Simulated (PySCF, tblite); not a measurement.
# C6H11BF2Se: geometry, infrared bands and NMR shifts

What infrared bands and NMR shifts should C6H11BF2Se (`FC(F)[C@@H]1BCCCC[Se]1`) show?

Programs: tblite 0.8.0 and PySCF 2.14.0, with density-fitted response routines of our own. Each step states its level of theory. These are calculated values for one molecule in the gas phase, unless marked as measured. Atoms are numbered from 0 throughout.

## (1) Starting geometry

21 atoms, charge 0, multiplicity 1; geometry from: force field or distance geometry start.

Bonds of the start (Å): F0–C1 1.40, C1–F2 1.39, C1–C3 1.52, C3–B4 1.58, B4–C5 1.59, C5–C6 1.50, C6–C7 1.50, C7–C8 1.48, C8–Se9 1.90, Se9–C3 1.91, C1–H10 1.12, C3–H11 1.13, B4–H12 1.18, C5–H13 1.11, C5–H14 1.11, C6–H15 1.12, C6–H16 1.12, C7–H17 1.13, C7–H18 1.12, C8–H19 1.13, C8–H20 1.14.

## (2) Optimising the geometry with GFN2-xTB

Job settings and geometry (Å):

```
{"job": {"kind": "relax", "xc": "GFN2-xTB", "basis": "xTB"}, "charge": 0, "multiplicity": 1}
F      3.631800    -0.293100     0.003300
C      2.748100     0.786500     0.083300
F      3.254100     1.765500     0.924100
C      1.423900     0.300200     0.637200
B      0.847300    -0.805600    -0.335000
C     -0.412400    -1.728700    -0.049800
C     -1.489600    -0.901200     0.595500
C     -1.894000     0.195500    -0.351500
C     -1.503200     1.555200     0.089400
Se     0.196100     1.736600     0.924200
H      2.605600     1.211700    -0.941200
H      1.636400    -0.212900     1.621300
H      1.534600    -1.123900    -1.245400
H     -0.100400    -2.508100     0.677900
H     -0.750100    -2.186800    -1.001000
H     -2.362800    -1.587700     0.759400
H     -1.111100    -0.528000     1.578200
H     -1.478500    -0.032100    -1.372700
H     -3.008700     0.159900    -0.425300
H     -1.502300     2.218000    -0.822700
H     -2.273700     1.995900     0.804800
```

Launch:

```
$ OMP_NUM_THREADS=1 python probes_run.py task.json out
```

One launch serves the whole session: the jobs run in the order shown.

What it wrote:

```text
step      E/eV     max force
  0    -878.50876    2.644
  1    -878.89778    1.606
  2    -879.06802    0.570
  3    -879.12193    0.489
  4    -879.15561    0.375
  5    -879.17238    0.247
  6    -879.18357    0.194
  7    -879.19003    0.255
  8    -879.19632    0.257
  9    -879.20155    0.163
 10    -879.20512    0.123
 11    -879.20745    0.107
 12    -879.20987    0.117
 13    -879.21313    0.137
 14    -879.21728    0.129
 15    -879.22168    0.158
 16    -879.22543    0.175
 17    -879.22818    0.121
 18    -879.23001    0.081
 19    -879.23115    0.064
 20    -879.23194    0.074
 21    -879.23265    0.070
 22    -879.23332    0.070
 23    -879.23385    0.045
 24    -879.23421    0.046
 25    -879.23451    0.039
 26    -879.23487    0.048
 27    -879.23531    0.049
 28    -879.23574    0.054
 29    -879.23612    0.051
 30    -879.23646    0.047
 31    -879.23684    0.055
 32    -879.23726    0.050
 33    -879.23769    0.054
 34    -879.23813    0.065
 35    -879.23867    0.076
 36    -879.23933    0.071
 37    -879.24003    0.063
 38    -879.24065    0.064
 39    -879.24126    0.058
 40    -879.24200    0.072
 41    -879.24297    0.083
 42    -879.24405    0.091
 43    -879.24502    0.079
 44    -879.24580    0.068
 45    -879.24661    0.078
 46    -879.24767    0.087
 47    -879.24892    0.111
 48    -879.25021    0.115
 49    -879.25156    0.087
 50    -879.25297    0.124
 51    -879.25444    0.145
 52    -879.25585    0.114
 53    -879.25635    0.153
 54    -879.25783    0.081
 55    -879.25843    0.044
 56    -879.25902    0.046
 57    -879.25931    0.055
 58    -879.25975    0.055
 59    -879.26013    0.057
 60    -879.26059    0.056
 61    -879.26116    0.065
 62    -879.26204    0.093
 63    -879.26326    0.103
 64    -879.26477    0.085
 65    -879.26632    0.097
 66    -879.26793    0.105
 67    -879.26966    0.135
 68    -879.27145    0.130
 69    -879.27321    0.086
 70    -879.27431    0.155
 71    -879.27602    0.094
 72    -879.27747    0.083
 73    -879.27964    0.079
 74    -879.28073    0.080
 75    -879.28202    0.079
 76    -879.28300    0.072
 77    -879.28393    0.064
 78    -879.28487    0.061
 79    -879.28599    0.074
 80    -879.28708    0.075
 81    -879.28791    0.052
 82    -879.28845    0.046
 83    -879.28924    0.065
 84    -879.29002    0.062
 85    -879.29068    0.051
 86    -879.29113    0.044
 87    -879.29156    0.061
 88    -879.29209    0.079
 89    -879.29260    0.067
 90    -879.29291    0.037
 91    -879.29309    0.033
 92    -879.29323    0.029
 93    -879.29348    0.036
 94    -879.29369    0.037
 95    -879.29398    0.043
 96    -879.29435    0.046
 97    -879.29494    0.061
 98    -879.29580    0.067
 99    -879.29689    0.071
100    -879.29809    0.089
101    -879.29963    0.131
102    -879.30064    0.202
103    -879.30375    0.115
104    -879.30654    0.092
105    -879.30931    0.107
106    -879.31151    0.134
107    -879.31542    0.252
108    -879.32057    0.276
109    -879.32187    0.391
110    -879.32582    0.307
111    -879.33486    0.183
112    -879.34161    0.239
113    -879.34949    0.278
114    -879.36489    0.393
115    -879.37040    0.267
116    -879.37352    0.441
117    -879.38620    0.233
118    -879.39858    0.250
119    -879.41791    0.218
120    -879.43125    0.204
121    -879.43541    0.307
122    -879.43909    0.337
123    -879.44532    0.213
124    -879.45070    0.240
125    -879.45462    0.130
126    -879.45860    0.155
127    -879.46228    0.143
128    -879.46806    0.179
129    -879.47359    0.197
130    -879.47813    0.227
131    -879.48156    0.178
132    -879.48502    0.123
133    -879.48848    0.116
134    -879.49167    0.173
135    -879.49481    0.118
136    -879.49756    0.120
137    -879.50007    0.122
138    -879.50276    0.144
139    -879.50565    0.145
140    -879.50867    0.131
141    -879.51174    0.140
142    -879.51464    0.169
143    -879.51770    0.136
144    -879.52086    0.157
145    -879.52447    0.174
146    -879.52747    0.153
147    -879.52998    0.146
148    -879.53226    0.136
149    -879.53472    0.104
150    -879.53612    0.094
151    -879.53747    0.081
152    -879.53843    0.077
153    -879.53924    0.063
154    -879.54002    0.064
155    -879.54104    0.066
156    -879.54215    0.071
157    -879.54294    0.065
158    -879.54366    0.057
159    -879.54443    0.054
160    -879.54541    0.069
161    -879.54650    0.075
162    -879.54743    0.059
163    -879.54816    0.070
164    -879.54881    0.071
165    -879.54951    0.062
166    -879.55026    0.060
167    -879.55106    0.057
168    -879.55184    0.058
169    -879.55257    0.076
170    -879.55332    0.076
171    -879.55426    0.089
172    -879.55551    0.075
173    -879.55649    0.068
174    -879.55739    0.064
175    -879.55807    0.052
176    -879.55862    0.042
177    -879.55910    0.043
178    -879.55948    0.034
179    -879.55977    0.034
180    -879.55998    0.033
181    -879.56012    0.023
182    -879.56025    0.021
183    -879.56037    0.018
184    -879.56044    0.015
185    -879.56048    0.010
186    -879.56049    0.008
```

Along the way: (not every step is listed)

```tsv
step	energy from step 0 (eV)	largest force (eV/Å)
0	0.0000	2.6444
1	-0.3890	1.6064
2	-0.5593	0.5704
3	-0.6132	0.4890
4	-0.6468	0.3755
5	-0.6636	0.2466
6	-0.6748	0.1945
7	-0.6813	0.2547
8	-0.6876	0.2569
25	-0.7257	0.0387
42	-0.7353	0.0906
59	-0.7514	0.0565
76	-0.7742	0.0723
93	-0.7847	0.0359
110	-0.8171	0.3069
127	-0.9535	0.1429
144	-1.0121	0.1574
161	-1.0377	0.0752
178	-1.0507	0.0338
181	-1.0514	0.0229
182	-1.0515	0.0210
183	-1.0516	0.0177
184	-1.0517	0.0148
185	-1.0517	0.0105
186	-1.0517	0.0078
```

Distances of close pairs at the start and the end, largest changes first:

```tsv
bond	before (Å)	after (Å)	change (Å)
C3–Se9	1.911	2.007	+0.095
C8–Se9	1.902	1.979	+0.077
C8–H20	1.140	1.091	-0.049
F0–C1	1.397	1.359	-0.039
C7–C8	1.482	1.520	+0.038
C8–H19	1.127	1.091	-0.036
C3–H11	1.130	1.096	-0.034
C7–H17	1.126	1.094	-0.032
```

The next job starts from the end point, and lists it.

## (3) Infrared spectrum with GFN2-xTB

Job settings and geometry (Å):

```
{"job": {"kind": "ir", "xc": "GFN2-xTB", "basis": "xTB"}, "charge": 0, "multiplicity": 1}
F      3.699414    -0.071644     0.308963
C      2.745650     0.895068     0.357892
F      3.098037     1.712887     1.385984
C      1.378628     0.292641     0.599390
B      0.860612    -0.673539    -0.536016
C     -0.396335    -1.581868    -0.284727
C     -1.440158    -1.027005     0.691146
C     -2.187675     0.173607     0.112562
C     -1.275027     1.259106    -0.434626
Se     0.131245     1.847719     0.827379
H      2.816235     1.482557    -0.569082
H      1.405303    -0.191270     1.582028
H      1.444522    -0.721043    -1.551196
H     -0.011098    -2.520465     0.131363
H     -0.894475    -1.866151    -1.215048
H     -2.169807    -1.800248     0.941587
H     -0.951716    -0.724161     1.620009
H     -2.836868    -0.155200    -0.704001
H     -2.822427     0.597209     0.893413
H     -0.754883     0.930632    -1.336134
H     -1.848096     2.158111    -0.666652
```

What it wrote:

```text
mode    cm-1     km/mol
  1      48.9      0.01
  2      58.2      1.45
  3     109.2      0.34
  4     144.4      1.90
  5     160.6      0.85
  6     198.1      2.32
  7     217.9      0.41
  8     261.7      3.26
  9     306.1      6.76
 10     319.5      7.59
 11     388.5      7.58
 12     436.4      8.64
 13     492.8     17.82
 14     513.9      4.83
 15     561.6      2.40
 16     596.1      1.15
 17     664.9      8.38
 18     756.5     10.67
 19     793.3    105.48
 20     848.0     17.95
 21     884.9     13.38
 22     932.7      3.88
 23     954.1     15.37
 24     981.3     34.21
 25    1005.3     60.38
 26    1012.7    101.11
 27    1038.2      3.93
 28    1054.7     72.52
 29    1071.8     15.24
 30    1090.6     73.36
 31    1131.7     37.50
 32    1145.0      1.57
 33    1156.2     71.79
 34    1177.4      9.07
 35    1215.4     68.79
 36    1227.0      8.61
 37    1258.1     27.03
 38    1265.4     14.12
 39    1312.4     45.05
 40    1319.3     25.71
 41    1340.4      3.38
 42    1345.8      3.59
 43    1422.5      2.09
 44    1453.7     11.93
 45    1474.9      1.79
 46    1493.4      4.21
 47    2632.6    111.63
 48    2900.3     25.45
 49    2921.1     11.37
 50    2925.1     20.21
 51    2951.2     11.48
 52    2957.3     17.28
 53    2966.0     32.85
 54    2973.6      5.46
 55    2977.4     70.82
 56    2981.2     40.43
 57    2988.7     52.67
```

Which atoms move in the most intense modes:

```tsv
cm⁻¹	km/mol	atoms
793	105.5	B4 22 %, H12 19 %, C5 16 %, H13 11 %
1013	101.1	C1 36 %, F2 15 %
1055	72.5	H11 57 %
1091	73.4	C1 40 %, C3 17 %, H10 12 %
1156	71.8	H11 26 %, B4 22 %
1215	68.8	H10 26 %, H11 19 %, B4 14 %, C3 12 %
2633	111.6	H12 92 %
2977	70.8	H14 61 %, H15 22 %
```

## (4) NMR shieldings: PBE0/pcSseg-1

The job, as its differences from that of step 3:

```diff
@@ -1,2 +1,2 @@
-{"job": {"kind": "ir", "xc": "GFN2-xTB", "basis": "xTB"}, "charge": 0, "multiplicity": 1}
+{"job": {"kind": "nmr", "xc": "PBE0", "basis": "pcSseg-1"}, "charge": 0, "multiplicity": 1}
 F      3.699414    -0.071644     0.308963
```

Method: GIAO PBE0/pcSseg-1 NMR shielding, non-relativistic, gas phase.

What it wrote:

```text
coarse grid: 81384 points
cycle   1  E = -2860.1443291742  dE =  1.690e-01  |g| = 9.806e-01  |ddm| = 4.211e+00
cycle   2  E = -2860.0734709154  dE =  7.086e-02  |g| = 1.090e+00  |ddm| = 1.104e+00
cycle   3  E = -2860.2484126881  dE = -1.749e-01  |g| = 1.816e-01  |ddm| = 7.698e-01
cycle   4  E = -2860.2535308812  dE = -5.118e-03  |g| = 4.591e-02  |ddm| = 1.545e-01
cycle   5  E = -2860.2538529095  dE = -3.220e-04  |g| = 1.514e-02  |ddm| = 4.615e-02
cycle   6  E = -2860.2539124676  dE = -5.956e-05  |g| = 2.404e-03  |ddm| = 1.724e-02
cycle   7  E = -2860.2539137330  dE = -1.265e-06  |g| = 9.178e-04  |ddm| = 3.201e-03
final grid: 173832 points
cycle   8  E = -2860.2538157882  dE = -2.653e-08  |g| = 1.216e-03  |ddm| = 3.383e-03
cycle   9  E = -2860.2538154493  dE =  3.389e-07  |g| = 1.685e-03  |ddm| = 2.789e-03
cycle  10  E = -2860.2538161534  dE = -7.041e-07  |g| = 1.612e-04  |ddm| = 1.633e-03
cycle  11  E = -2860.2538161587  dE = -5.280e-09  |g| = 1.625e-05  |ddm| = 1.403e-04
cycle  12  E = -2860.2538161587  dE = -6.094e-11  |g| = 6.304e-06  |ddm| = 2.230e-05
converged SCF energy = -2860.2538161587

GIAO shielding tensors (ppm)
atom      isotropic    diamagn.    paramagn.     s11        s22        s33       span
  0 F      300.211     470.065    -169.854    207.695    337.608    355.330    147.635
  1 C       60.839     242.056    -181.217     42.434     66.094     73.989     31.555
  2 F      300.623     470.557    -169.934    205.020    339.123    357.725    152.704
  3 C      141.647     252.387    -110.740    111.349    149.498    164.094     52.746
  4 B       16.003     188.301    -172.298    -54.203    -21.214    123.425    177.628
  5 C      157.190     251.042     -93.851    133.899    153.382    184.290     50.391
  6 C      158.471     247.665     -89.194    150.286    156.821    168.305     18.019
  7 C      155.205     246.197     -90.992    146.197    153.919    165.499     19.301
  8 C      154.903     249.230     -94.327    128.891    165.844    169.972     41.081
  9 Se    1526.245    2997.095   -1470.850   1190.840   1419.981   1967.914    777.074
 10 H       25.200      28.103      -2.903     22.622     24.884     28.095      5.472
 11 H       28.064      31.471      -3.406     22.777     28.154     33.261     10.484
 12 H       23.844      30.032      -6.188     18.301     26.434     26.797      8.496
 13 H       30.515      29.728       0.787     25.859     27.647     38.038     12.180
 14 H       30.044      30.897      -0.853     25.792     28.039     36.301     10.509
 15 H       29.620      29.562       0.058     24.265     27.525     37.071     12.806
 16 H       29.074      31.578      -2.504     25.124     29.627     32.471      7.347
 17 H       30.235      29.462       0.773     25.014     27.432     38.258     13.244
 18 H       29.973      29.551       0.422     25.241     27.843     36.835     11.594
 19 H       29.619      31.283      -1.664     24.611     27.546     36.699     12.088
 20 H       29.304      29.969      -0.665     21.911     28.181     37.818     15.907
```

It took 2.4 min on 1 thread of Arm Neoverse N1, shared host; peak memory 1.1 GiB.

Shifts follow as δ = σ(reference) − σ, with reference shieldings (ppm) from runs at the same level and on the same kind of geometry: 1H TMS 31.72, 13C TMS 186.9, 19F CFCl3 170.9, 11B BF3·OEt2 100.1, 77Se Me2Se 1758. The references are single molecules in the gas phase, so shifts against H2O, NH3, PH3, H3PO4 or CFCl3 are not on the usual liquid scales and can be off by tens of ppm.

```tsv
atoms	environment	σ (ppm)	δ (ppm)
C1	sp3 CH bonded to 2 F	60.8	126.1
C3	sp3 CH bonded to B and Se	141.6	45.3
C8	sp3 CH2 bonded to Se	154.9	32.0
C7	sp3 CH2 in a ring	155.2	31.7
C5	sp3 CH2 bonded to B	157.2	29.7
C6	sp3 CH2 in a ring	158.5	28.5
H12	hydrogen on a boron bonded to 2 C, in a 7-membered ring	23.84	7.87
H10	hydrogen on an sp3 CH bonded to 2 F	25.20	6.52
H11	hydrogen on an sp3 CH bonded to B and Se	28.06	3.65
H16	hydrogen on an sp3 CH2 in a ring	29.07	2.64
H20	hydrogen on an sp3 CH2 bonded to Se	29.30	2.41
H19	hydrogen on an sp3 CH2 bonded to Se	29.62	2.10
H15	hydrogen on an sp3 CH2 in a ring	29.62	2.10
H18	hydrogen on an sp3 CH2 in a ring	29.97	1.74
H14	hydrogen on an sp3 CH2 bonded to B	30.04	1.67
H17	hydrogen on an sp3 CH2 in a ring	30.23	1.48
H13	hydrogen on an sp3 CH2 bonded to B	30.51	1.20
F0	fluorine of a CF2 group	300.2	-129.3
F2	fluorine of a CF2 group	300.6	-129.7
B4	boron bonded to 2 C, H, in a 7-membered ring	16.0	84.1
Se9	selenium bonded to 2 C, in a 7-membered ring	1526	232
```

The run also stored atomic charges by several schemes (e):

```tsv
atoms	Mulliken	IAO	Hirshfeld	ESP fit
F0	-0.31	-0.31	-0.11	-0.18
C1	0.63	0.45	0.13	0.22
F2	-0.31	-0.31	-0.11	-0.15
C3	-0.58	-0.38	-0.13	-0.53
B4	0.39	0.17	0.16	0.45
C5	-0.46	-0.41	-0.14	-0.43
C6	-0.24	-0.25	-0.07	0.27
C7	-0.16	-0.26	-0.07	-0.10
C8	-0.35	-0.36	-0.08	-0.04
Se9	-0.03	0.14	0.07	-0.11
```

Mayer bond orders: F0–C1 0.94, C1–F2 0.94, C1–C3 0.99, C3–B4 0.90, B4–C5 1.01, C5–C6 1.05, C6–C7 1.04, C7–C8 1.00, C8–Se9 1.02, Se9–C3 0.98.

Ring of atoms C3, B4, C5, C6, C7, C8, Se9: NICS(0) -4.0, NICS(1) -5.2, NICS(1)zz 1.3 ppm (means of both faces; NICS(1) differs between them: -6.7 and -3.7).

The two faces differ (NICS(1)zz -2.8 and 5.4 ppm).

## (5) Summary of results

```
                                   quantity                                                                 value
  strongest single infrared mode (GFN2-xTB)                                                 2633 cm⁻¹, 112 km/mol
               zero-point energy (GFN2-xTB)                                                        101.2 kcal/mol
     13C shifts against TMS (PBE0/pcSseg-1)                               126.1, 45.3, 32.0, 31.7, 29.7, 28.5 ppm
      1H shifts against TMS (PBE0/pcSseg-1)  7.87, 6.52, 3.65, 2.64, 2.41, 2.10, 2.10, 1.74, 1.67, 1.48, 1.20 ppm
   19F shifts against CFCl3 (PBE0/pcSseg-1)                                                    -129.3, -129.7 ppm
11B shifts against BF3·OEt2 (PBE0/pcSseg-1)                                                              84.1 ppm
  77Se shifts against Me2Se (PBE0/pcSseg-1)                                                               232 ppm
```

**Reading.** The optimisation took 186 steps and gained 1.052 eV; among the close pairs (by a distance rule), C3–Se9 changed most, from 1.911 to 2.007 Å. All 57 modes are real, so the xTB geometry is a minimum. The strongest single mode, at 2633 cm⁻¹, moves mainly H12. Unscaled tight-binding wavenumbers are off by several per cent, some by more. Its intensities can rank the bands wrongly. At PBE0/pcSseg-1: Shielding is most anisotropic at Se9 (span 777 ppm, paramagnetic term -1471 ppm). Spin-orbit coupling is left out, which matters for shieldings and couplings at and beside the heavy atoms.
